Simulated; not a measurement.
**CH₂BrNO: one species, many methods**

An exercise on one series of results from a longer session: the logs are not shown, and one member is left open.

Computed with an electronic-structure code, Gaussian basis. Level: functionals in def2-TZVPP, the program's frozen cores in correlated methods.

The runs, in order: LDA (SPW92), PBE-D4, revPBE-D4, BLYP-D4, r2SCAN-D4, B97M-V, PBE0-D4, B3LYP-D4, r2SCANh-D4, r2SCAN0-D4, HSE06-D4, BHLYP-D4, CAM-B3LYP-D4, LC-ωPBE, ωB97X-V, ωB97M-V, B2PLYP, PBE-QIDH; CCSD(T)/def2-SVP; CCSD(T)/def2-TZVPP; MP2/def2-QZVPP; extrapolation to the limit; RPA on PBE.

## Structure used throughout

The geometry comes from an earlier relaxation with PBE0-D4 in a triple-zeta def2 set; it is a stationary point.

SMILES `N=C(O)Br`, 6 atoms, charge 0, spin multiplicity 1.

Atoms are counted from 1 here; the program's logs count them from 0.

Bond lengths: N1–C2 1.249 Å, N1–H5 1.019 Å, C2–O3 1.341 Å, C2–Br4 1.889 Å, O3–H6 0.966 Å. Angles: C2–N1–H5 113.2°, N1–C2–O3 131.1°, N1–C2–Br4 120.0°, O3–C2–Br4 108.9°, C2–O3–H6 108.9°.

Set-up of the first run:

The input, in.yaml:

```yaml
crystal:
  periodic: [false, false, false]
  atoms:
    - {symbol: N, position_ang: [0.068919, 0.790275, -0.888393]}
    - {symbol: C, position_ang: [-0.294265, -0.166165, -0.172085]}
    - {symbol: O, position_ang: [0.204138, -0.645969, 0.976571]}
    - {symbol: Br, position_ang: [-1.790606, -1.206140, -0.670972]}
    - {symbol: H, position_ang: [0.884805, 1.278208, -0.522583]}
    - {symbol: H, position_ang: [0.969209, -0.114113, 1.231261]}
basis:
  gaussian: {orbitals: def2-TZVPP}
hamiltonian: {xc: lda}
output: {orbitals: {seedname: orbitals}}
```

On the command line:

```sh
> dft run in.yaml --threads 2 --pin off --events-out ev --progress --plain --max-ram 4352MiB
```

Among the steps run: LDA; PBE-D4 (GGA); revPBE-D4 (GGA); BLYP-D4 (GGA); r2SCAN-D4 (meta-GGA); B97M-V (meta-GGA); PBE0-D4 (hybrid); B3LYP-D4 (hybrid); r2SCANh-D4 (hybrid); r2SCAN0-D4 (hybrid); HSE06-D4 (hybrid); BHLYP-D4 (hybrid); CAM-B3LYP-D4 (range-separated); LC-ωPBE (range-separated); ωB97X-V (range-separated); ωB97M-V (range-separated); B2PLYP (double hybrid); PBE-QIDH (double hybrid).

One of the session's tables, all rows but one given; the rest of the session is left out.

| functional | HOMO (eV) | gap (eV) |
| --- | --- | --- |
| LDA (SPW92) | -6.92 | 5.42 |
| PBE-D4 | ? | ? |
| revPBE-D4 | -6.73 | 5.48 |
| BLYP-D4 | -6.65 | 5.33 |
| r2SCAN-D4 | -7.14 | 6.18 |
| B97M-V | -7.27 | 6.27 |
| PBE0-D4 | -8.23 | 7.87 |
| B3LYP-D4 | -7.98 | 7.27 |
| r2SCANh-D4 | -7.68 | 7.08 |
| r2SCAN0-D4 | -8.43 | 8.34 |
| HSE06-D4 | -7.83 | 7.09 |
| BHLYP-D4 | -9.37 | 9.82 |
| CAM-B3LYP-D4 | -9.58 | 10.12 |
| LC-ωPBE | -10.97 | 12.86 |
| ωB97X-V | -10.58 | 12.30 |
| ωB97M-V | -10.46 | 11.82 |

Q: Estimate the row for PBE-D4 from the others.

The run gave: HOMO (eV): -6.78; gap (eV): 5.46. In the column «HOMO (eV)» it lies between LDA (SPW92) (-6.92) and revPBE-D4 (-6.73).

Limits of these values: All levels share the lack of spin-orbit coupling, which lowers the free heavy atoms and so the true binding.

Cost: 22 of the runs behind this (inputs of 6 atoms) needed 0.85 to 52 s of wall time each (median 3.4 s), on 2 threads of Arm Neoverse V2. For example: BLYP-D4/def2-TZVPP single point, 1.6 s; LC-wPBE/def2-TZVPP single point, 1.9 s; CAM-B3LYP-D4/def2-TZVPP single point, 2.5 s; r2SCAN-D4/def2-TZVPP single point, 3.9 s; B97M-V/def2-TZVPP single point, 7 s; CCSD(T)/def2-TZVPP single point, 52 s. This isn't a like-for-like benchmark. The hosts were shared, and the program was a development build.
